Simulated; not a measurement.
# LiMg2C6N6: from a guess to a relaxed structure, part 3 of 3

Where does this trial cell of LiMg2C6N6 go when cell and atoms are let free?

DFT PBE, scalar-relativistic, plane waves, PAW.

## 6. Relaxation on the finer mesh

The end of the coarse run is made exact in the group found at a tolerance of 0.06 Å and reduced to its primitive cell.

File input.yaml:

```yaml
crystal:
  lattice:
    - [0.0, 5.5897224718, 5.5897224718]
    - [5.5897224718, 0.0, 5.5897224718]
    - [5.5897224718, 5.5897224718, 0.0]
  atoms:
    - { symbol: Li, position: [0.25, 0.25, 0.25] }
    - { symbol: Mg, position: [0.0, 0.0, 0.0] }
    - { symbol: Mg, position: [0.5, 0.5, 0.5] }
    - { symbol: C, position: [0.7976517212, 0.2023482788, 0.2023482788] }
    - { symbol: C, position: [0.7976517212, 0.2023482788, 0.7976517212] }
    - { symbol: C, position: [0.7976517212, 0.7976517212, 0.2023482788] }
    - { symbol: C, position: [0.2023482788, 0.7976517212, 0.7976517212] }
    - { symbol: C, position: [0.2023482788, 0.7976517212, 0.2023482788] }
    - { symbol: C, position: [0.2023482788, 0.2023482788, 0.7976517212] }
    - { symbol: "N", position: [0.6931958584, 0.3068041416, 0.3068041416] }
    - { symbol: "N", position: [0.6931958584, 0.3068041416, 0.6931958584] }
    - { symbol: "N", position: [0.6931958584, 0.6931958584, 0.3068041416] }
    - { symbol: "N", position: [0.3068041416, 0.6931958584, 0.6931958584] }
    - { symbol: "N", position: [0.3068041416, 0.6931958584, 0.3068041416] }
    - { symbol: "N", position: [0.3068041416, 0.3068041416, 0.6931958584] }
basis:
  ecutwfc: 420
kpoints:
  mp_grid: { grid: [6, 6, 6] }
hamiltonian:
  xc: pbe
scf:
  occupations: { method: gaussian, width: 0.1 }
output:
  forces: true
  stress: true
  eigenvalues: true
relax:
  adjacent_minimum: "off"
  f_tol: 0.01
  max_steps: 80
  cell: { stress_tol: 0.05 }
```

Launch:

```console
dft run input.yaml --threads 1 --pin off --max-ram 2560MiB --backend cpu --events-out ev --progress --plain --runs-dir out
```

The log of the run:

```text
Warning: RAYON_NUM_THREADS=1 ignored (pool sized by the plan → 1); use --threads N
Engine: dft, x86_64-unknown-linux-gnu
Pseudopotentials: kind: paw
Pseudopotential: Li, paw, valence charge 3, recommended cutoff 420 eV (normal), Li.paw
Pseudopotential: Mg, paw, valence charge 10, recommended cutoff 420 eV (normal), Mg.paw
Pseudopotential: C, paw, valence charge 4, recommended cutoff 420 eV (normal), C.paw
Pseudopotential: N, paw, valence charge 5, recommended cutoff 420 eV (normal), N.paw
Functional definition: PBE
  parameter kappa = 0.804
  parameter beta = 0.06672455060314922
  exchange = pbe_x(kappa = kappa, mu = beta*pi^2/3)
  correlation = pbe_c(beta = beta)
Crystal: 15 atoms, lattice volume = 349.302 Å³
Basis set: ecut = 420 eV, 6855 PW (Γ), exchange–correlation on 108×108×108 points (8 copies of the dense FFT grid, shifted against one another)
Bands: 54, of which v1, the nominal top of the filled ones, is band 39 counted from 1 (38 counted from 0)
Symmetry: 24 space group operations
Space group: F-43m (ITA 216), of the structure as read, at distance tolerance 7.0e-5 Å
k-points: 16 of 216 (time reversal used)
Non-local potential: Li, projectors of the file, l = 0: 3, l = 1: 2, l = 2: 1
Non-local potential: Mg, projectors of the file, l = 0: 3, l = 1: 2, l = 2: 1
Non-local potential: C, projectors of the file, l = 0: 2, l = 1: 2, l = 2: 1
Non-local potential: N, projectors of the file, l = 0: 2, l = 1: 2, l = 2: 1
PAW form: soft (Blöchl's): semilocal exchange-correlation on the pseudo side does not see the compensation charge
PAW one-centre angular grid: Li, 110 points (default); XC on 64 Gauss nodes
PAW one-centre angular grid: Mg, 110 points (default); XC on 64 Gauss nodes
PAW one-centre angular grid: C, 110 points (default); XC on 64 Gauss nodes
PAW one-centre angular grid: N, 110 points (default); XC on 64 Gauss nodes
Initial density: superposition of atomic densities (neutral atoms: chi_scale 0, normalization atom), corrected by the library's trained network
Initial wavefunctions: pseudopotential atomic-orbital guess
Functional: x = pbe(κ = 0.804, μ = 0.2195149727645171), c = pbe(β = 0.06672455060314922)
SCF iter   1: F=—  HF=-7857.868501 eV  |F-HF|=—  |Δ(HF+E_count)|=         —  Δρ=7.54e-3  dr2=3.47e-1  ethr=1.77e-3  ⟨swp⟩=6.5  Hψ=3705  notcnv=0
preconditioner: auto → LDOS  [metal: Δε(μ)=0.013 eV  Ē_g=11.168 eV  σ=0.100 eV  W_gap=0.07  n_scr=58 (ndim 8)  ℏωp=15.3 eV  f_vac=0.371  D(μ)=13.55/eV (n_scr^D=112)  β→1.0]
SCF iter   2: F=—  HF=-7857.870378 eV  |F-HF|=—  |Δ(HF+E_count)|=   1.88e-3  Δρ=4.78e-3  dr2=7.35e-2  ethr=4.51e-4  ⟨swp⟩=3.0  Hψ=1554  notcnv=0  defer=170
SCF iter   3: F=—  HF=-7857.876566 eV  |F-HF|=—  |Δ(HF+E_count)|=   6.19e-3  Δρ=4.36e-3  dr2=1.28e-1  ethr=9.55e-5  ⟨swp⟩=2.0  Hψ=1216  notcnv=0  defer=170
SCF iter   4: F=—  HF=-7857.860916 eV  |F-HF|=—  |Δ(HF+E_count)|=   1.57e-2  Δρ=2.55e-3  dr2=3.47e-2  ethr=9.55e-5  ⟨swp⟩=2.0  Hψ=865  notcnv=0  defer=170
SCF iter   5: F=—  HF=-7857.858644 eV  |F-HF|=—  |Δ(HF+E_count)|=   2.27e-3  Δρ=1.20e-3  dr2=5.37e-3  ethr=4.51e-5  ⟨swp⟩=2.6  Hψ=1005  notcnv=0  defer=170
SCF iter   6: F=—  HF=-7857.858038 eV  |F-HF|=—  |Δ(HF+E_count)|=   6.07e-4  Δρ=2.83e-4  dr2=1.88e-4  ethr=6.98e-6  ⟨swp⟩=2.4  Hψ=1115  notcnv=0  defer=170
SCF iter   7: F=—  HF=-7857.858089 eV  |F-HF|=—  |Δ(HF+E_count)|=   5.09e-5  Δρ=6.16e-5  dr2=9.43e-6  ethr=2.45e-7  ⟨swp⟩=2.0  Hψ=1215  notcnv=0  defer=170
SCF iter   8: F=—  HF=-7857.858187 eV  |F-HF|=—  |Δ(HF+E_count)|=   9.87e-5  Δρ=2.61e-5  dr2=2.04e-6  ethr=1.22e-8  ⟨swp⟩=2.0  Hψ=1327  notcnv=0  defer=170
SCF iter   9: F=—  HF=-7857.858187 eV  |F-HF|=—  |Δ(HF+E_count)|=   3.83e-8  Δρ=1.20e-5  dr2=3.99e-7  ethr=2.65e-9  ⟨swp⟩=2.0  Hψ=1278  notcnv=0  defer=170
SCF iter  10: F=—  HF=-7857.858187 eV  |F-HF|=—  |Δ(HF+E_count)|=   9.16e-8  Δρ=6.19e-6  dr2=1.07e-7  ethr=1.30e-10  ⟨swp⟩=11.4  Hψ=4525  notcnv=0
SCF iter  11: F=-7857.858187 eV  HF=-7857.858187 eV  |F-HF|=2.33e-9  |Δ(HF+E_count)|=   1.28e-8  Δρ=2.83e-6  dr2=2.15e-8  ethr=1.30e-10  ⟨swp⟩=4.2  Hψ=2607  notcnv=0
SCF 1 converged in 11 iterations: F = -7857.858187 eV  dr2 = 2.15e-8
relax step   1: F+E_penalty+E_count = -7857.85818741 eV  Δ(F+E_penalty+E_count) = +0.000e0 eV  max|allowed force component| = 4.536e-3 eV/Å  Δτ_max = 0.0000 Å  P = -0.002 GPa  Ω = 349.302 Å³  (11 SCF iters, dr2 threshold 1.00e-7 eV, accepted)
Initial density: handed on by an earlier stage of this run
Initial wavefunctions: pseudopotential atomic-orbital guess (no wavefunctions were taken with the density)
iter 1 solved again at ethr=8.83e-8 eV; its pass at ethr=3.10e-3 eV (dr2=6.80e-5 eV) is discarded
SCF iter   1: F=—  HF=-7857.858090 eV  |F-HF|=—  |Δ(HF+E_count)|=         —  Δρ=3.06e-6  dr2=2.69e-8  ethr=8.83e-8  ⟨swp⟩=4.0  Hψ=6016  notcnv=0
preconditioner: auto → LDOS  [metal: Δε(μ)=0.013 eV  Ē_g=11.212 eV  σ=0.100 eV  W_gap=0.07  n_scr=58 (ndim 8)  ℏωp=15.3 eV  f_vac=0.368  D(μ)=13.57/eV (n_scr^D=112)  β→1.0]
SCF iter   2: F=—  HF=-7857.858187 eV  |F-HF|=—  |Δ(HF+E_count)|=   9.72e-5  Δρ=2.15e-6  dr2=9.55e-9  ethr=3.49e-11  ⟨swp⟩=3.0  Hψ=1868  notcnv=0
SCF iter   3: F=—  HF=-7857.858187 eV  |F-HF|=—  |Δ(HF+E_count)|=   2.88e-9  Δρ=1.24e-6  dr2=4.03e-9  ethr=1.24e-11  ⟨swp⟩=2.5  Hψ=1362  notcnv=0
SCF iter   4: F=—  HF=-7857.858187 eV  |F-HF|=—  |Δ(HF+E_count)|=  6.30e-10  Δρ=6.95e-7  dr2=7.43e-10  ethr=5.24e-12  ⟨swp⟩=2.0  Hψ=1460  notcnv=0
SCF iter   5: F=-7857.858187 eV  HF=-7857.858187 eV  |F-HF|=7.28e-11  |Δ(HF+E_count)|=   1.05e-9  Δρ=2.47e-7  dr2=1.02e-10  ethr=1.00e-12  ⟨swp⟩=3.6  Hψ=3469  notcnv=0
SCF 2 converged in 5 iterations: F = -7857.858187 eV  dr2 = 1.02e-10
relax step   2: F+E_penalty+E_count = -7857.85818741 eV  Δ(F+E_penalty+E_count) = -4.554e-9 eV  max|allowed force component| = 4.511e-3 eV/Å  Δτ_max = 0.0000 Å  P = -0.002 GPa  Ω = 349.302 Å³  stress off target by 2.26e-3 GPa  SCF on the basis re-selected at this cell (its energy is not comparable with the rows above)  (5 SCF iters)
basis re-selected at this cell: Δ(F+E_penalty+E_count) = -4.554e-9 eV, ΔP = +0.000 GPa vs the last step (what re-selecting the basis moved, of the pressure what is left beyond the Pulay correction that the steps carried, after the strain that the cell walked since its last selection, with what the two solves' SCF thresholds leave and, on support functions, any second-order correction that the steps lacked; it is no measure of the basis error at this ecutwfc). This SCF's stress stands 2.26e-3 GPa from its target on what of the cell is left free (relax.cell.stress_tol is 5.00e-2 GPa) and its largest allowed force component is 4.51e-3 eV/Å (relax.f_tol is 1.00e-2 eV/Å): within both
SCF converged after 5 iterations
Free energy (F): -7857.858187 eV
Harris-Foulkes:  -7857.858187 eV  (|F-HF|=7.28e-11)
Internal energy: -7857.790322 eV  (E = F + TS)
E sigma→0 (E₀):  -7857.824255 eV
Entropy (-TS):   -0.067866 eV (-4.524 meV/atom)
Fermi energy:    -2.703719 eV
--- Per-component energies (eV) ---
  E_band       = -1317.965397
  E_kinetic    = 1448.653934
  E_local      = -8919.547618  (includes V_loc(G=0)·N_el)
  E_nonlocal   = 612.293376
  E_hartree    = 3317.939374
  E_xc         = -696.989393
  E_vxc        = -874.430710  (∫ρ·V_xc dr)
  E_paw        = -1963.283485  (= ΣΔE_a)
  E_vpaw       = -220.814032  (= ΣTr[D̂ρ^β])
  E_aug_tail   = 0.000640  (compensation charges beyond the density's cutoff)
  E_ewald      = -1656.857150
  E_smearing   = -0.067866  (= −TS)
  E_closure    = 0.000000  (closes the sum)
  Σ components = -7857.858187   (vs F -7857.858187, Δ=0.00e0)
--- Forces (eV/Å), atoms counted from 1 ---
  atom   1  Li    -0.00000000     0.00000000     0.00000000
  atom   2  Mg    -0.00000000     0.00000000    -0.00000000
  atom   3  Mg    -0.00000000     0.00000000     0.00000000
  atom   4  C      0.00295446     0.00000000     0.00000000
  atom   5  C      0.00000000    -0.00295446    -0.00000000
  atom   6  C      0.00000000    -0.00000000    -0.00295446
  atom   7  C     -0.00295446    -0.00000000     0.00000000
  atom   8  C     -0.00000000     0.00295446     0.00000000
  atom   9  C     -0.00000000     0.00000000     0.00295446
  atom  10  N     -0.00451085    -0.00000000     0.00000000
  atom  11  N     -0.00000000     0.00451085     0.00000000
  atom  12  N     -0.00000000     0.00000000     0.00451085
  atom  13  N      0.00451085     0.00000000     0.00000000
  atom  14  N      0.00000000    -0.00451085    -0.00000000
  atom  15  N      0.00000000    -0.00000000    -0.00451085
  max |Σ_I F_I| component: 3.82e-17 eV/Å
--- Stress (GPa, compression-positive) ---
       -0.002263      -0.000000      -0.000000
       -0.000000      -0.002263       0.000000
       -0.000000       0.000000      -0.002263
  P = ⅓ Tr σ = -0.0023 GPa (-0.023 kbar)
--- Band table (eV; the first three rows and the last of 16) ---
  k-point 0: bands = ["-74.3502", "-74.2929", "-50.1015", "-41.1040", "-41.1040", "-41.1040", "-41.0489", "-41.0489", "-41.0489", "-17.8752", "-17.7389", "-17.7389", "-17.7389", "-17.6834", "-17.6834", "-8.1541", "-6.7029", "-6.7029", "-6.7029", "-5.8482", "-5.8472", "-5.8472", "-4.4385", "-4.4385", "-4.4385", "-3.9368", "-3.9368", "-3.9368", "-3.7313", "-3.7313", "-3.7313", "-3.6930", "-3.6930", "-3.6930", "-3.3459", "-3.3459", "-3.3459", "-2.6726", "-2.6726", "2.0410", "2.7460", "2.7460", "2.7460", "4.0198", "4.0198", "4.0198", "4.8590", "4.8590", "4.8590", "4.8825", "4.8825", "4.8825", "5.3057", "5.9825"]
  k-point 1: bands = ["-74.3502", "-74.2929", "-50.1015", "-41.1040", "-41.1040", "-41.1040", "-41.0489", "-41.0489", "-41.0489", "-17.8697", "-17.7447", "-17.7365", "-17.7365", "-17.6858", "-17.6858", "-8.0978", "-6.8946", "-6.6609", "-6.6609", "-5.9111", "-5.9111", "-5.6623", "-4.4785", "-4.4168", "-4.4168", "-3.9453", "-3.9325", "-3.9325", "-3.7748", "-3.7748", "-3.7120", "-3.7012", "-3.6878", "-3.6878", "-3.3685", "-3.2997", "-3.2997", "-2.6912", "-2.6912", "2.1098", "2.8163", "2.8402", "2.8402", "3.9293", "4.0494", "4.0494", "4.7022", "4.7308", "4.7308", "4.8867", "4.8867", "4.9219", "5.4668", "5.8457"]
  k-point 2: bands = ["-74.3502", "-74.2929", "-50.1015", "-41.1040", "-41.1040", "-41.1040", "-41.0489", "-41.0489", "-41.0489", "-17.8568", "-17.7583", "-17.7310", "-17.7310", "-17.6916", "-17.6916", "-7.9420", "-7.2308", "-6.5480", "-6.5480", "-6.0668", "-6.0668", "-5.3489", "-4.5933", "-4.3460", "-4.3460", "-3.9742", "-3.9742", "-3.9597", "-3.8390", "-3.8390", "-3.7177", "-3.6818", "-3.6818", "-3.6632", "-3.4237", "-3.1878", "-3.1878", "-2.7446", "-2.7446", "2.2643", "3.0043", "3.0797", "3.0797", "3.7205", "4.0275", "4.0275", "4.3754", "4.5733", "4.5733", "4.8853", "4.8853", "5.0828", "5.5332", "5.5332"]
  k-point 15: bands = ["-74.3502", "-74.2929", "-50.1015", "-41.1040", "-41.1040", "-41.1040", "-41.0489", "-41.0489", "-41.0489", "-17.8414", "-17.7473", "-17.7401", "-17.7397", "-17.7053", "-17.6878", "-7.7590", "-7.2793", "-6.6445", "-6.6213", "-6.3961", "-5.9895", "-4.6738", "-4.6514", "-4.5137", "-4.2701", "-4.2514", "-4.0708", "-4.0482", "-3.8967", "-3.8081", "-3.7540", "-3.7521", "-3.6422", "-3.4433", "-3.3425", "-3.1603", "-3.0846", "-2.9350", "-2.7162", "2.4174", "3.0835", "3.3727", "3.5216", "3.8724", "4.0744", "4.1531", "4.2301", "4.4378", "4.4661", "4.5861", "4.6902", "4.8023", "4.8103", "5.3079"]
--- Relaxed structure (1 steps of the walk, 1 accepted, 1 SCFs on fresh bases) ---
  F+E_penalty+E_count = -7857.85818741 eV   max|allowed force component| = 4.511e-3 eV/Å   (the final SCF, on the basis selected at the relaxed cell)
  cell:  # Å, volume = 349.3017 Å³
    - [0.0, 5.5897224718, 5.5897224718]
    - [5.5897224718, 0.0, 5.5897224718]
    - [5.5897224718, 5.5897224718, 0.0]
  atoms:
    - { symbol: Li, position: [0.25, 0.25, 0.25] }
    - { symbol: Mg, position: [0.0, 0.0, 0.0] }
    - { symbol: Mg, position: [0.5, 0.5, 0.5] }
    - { symbol: C, position: [0.7976517212, 0.2023482788, 0.20234827879999995] }
    - { symbol: C, position: [0.7976517211999999, 0.20234827880000006, 0.7976517211999998] }
    - { symbol: C, position: [0.7976517211999999, 0.7976517211999999, 0.20234827880000006] }
    - { symbol: C, position: [0.20234827880000006, 0.7976517211999999, 0.7976517211999998] }
    - { symbol: C, position: [0.2023482788, 0.7976517212, 0.20234827879999995] }
    - { symbol: C, position: [0.2023482788, 0.2023482788, 0.7976517212] }
    - { symbol: N, position: [0.6931958584, 0.3068041416, 0.3068041416] }
    - { symbol: N, position: [0.6931958584, 0.3068041416, 0.6931958584] }
    - { symbol: N, position: [0.6931958584, 0.6931958584, 0.3068041416] }
    - { symbol: N, position: [0.3068041416, 0.6931958584, 0.6931958584] }
    - { symbol: N, position: [0.3068041416, 0.6931958584, 0.3068041416] }
    - { symbol: N, position: [0.3068041416, 0.3068041416, 0.6931958584] }
```

It took 97 s on 1 thread of Intel Xeon at 2.50GHz (Skylake/Cascade Lake), shared host; peak memory 0.66 GiB.

The steps of the relaxation:

| step | energy from step 1 (eV/cell) | largest force component (eV/Å) | pressure (GPa) | volume (Å³) |
| --- | --- | --- | --- | --- |
| 1 | 0.0000 | 0.0045 | 0.00 | 349.30 |
| 2 | 0.0000 | 0.0045 | 0.00 | 349.30 |

Step 1 is the start. Step 2 repeats the geometry before it on a plane-wave basis chosen anew for that cell, so its energy need not be comparable with the rows above.

|  | before | after | change |
| --- | --- | --- | --- |
| a (Å) | 7.905 | 7.905 | 0.0 % |
| b (Å) | 7.905 | 7.905 | 0.0 % |
| c (Å) | 7.905 | 7.905 | 0.0 % |
| volume (Å³/atom) | 23.29 | 23.29 | 0.0 % |
| shortest distance (Å) | 1.168 | 1.168 | 0.0 % |
| space group (0.01 Å) | F-43m | F-43m | same |

Forces and stress were held to the start's 24 operations: a distortion of lower symmetry was not tested.

## 7. Results

What follows sums up all 3 parts. Changes of volume or cell count from the first structure of part 1.

| quantity | value |
| --- | --- |
| symmetry at the end (tolerance 0.05 Å) | space group F-43m (No. 216) |
| conventional cell | a = 11.179 Å, b = 11.179 Å, c = 11.179 Å, α = 90.00°, β = 90.00°, γ = 90.00° |
| volume | 23.29 Å³/atom |
| energy over the elements (uncorrected; H, N, O, F and Cl as molecules) | +0.28 eV/atom |
| gap on the mesh | none (metal) |

In words: The space group F-43m (No. 216) is kept, and the volume per atom grows by 22.4 % from the first guess. With a positive formation energy it can't be a ground state. No finished test with a distortion of lower symmetry is shown, so the end may be a saddle point. Some metallic runs here have no spin polarisation while others do; where cell and settings agree, the difference is what magnetism gains. Other magnetic orders were not searched.
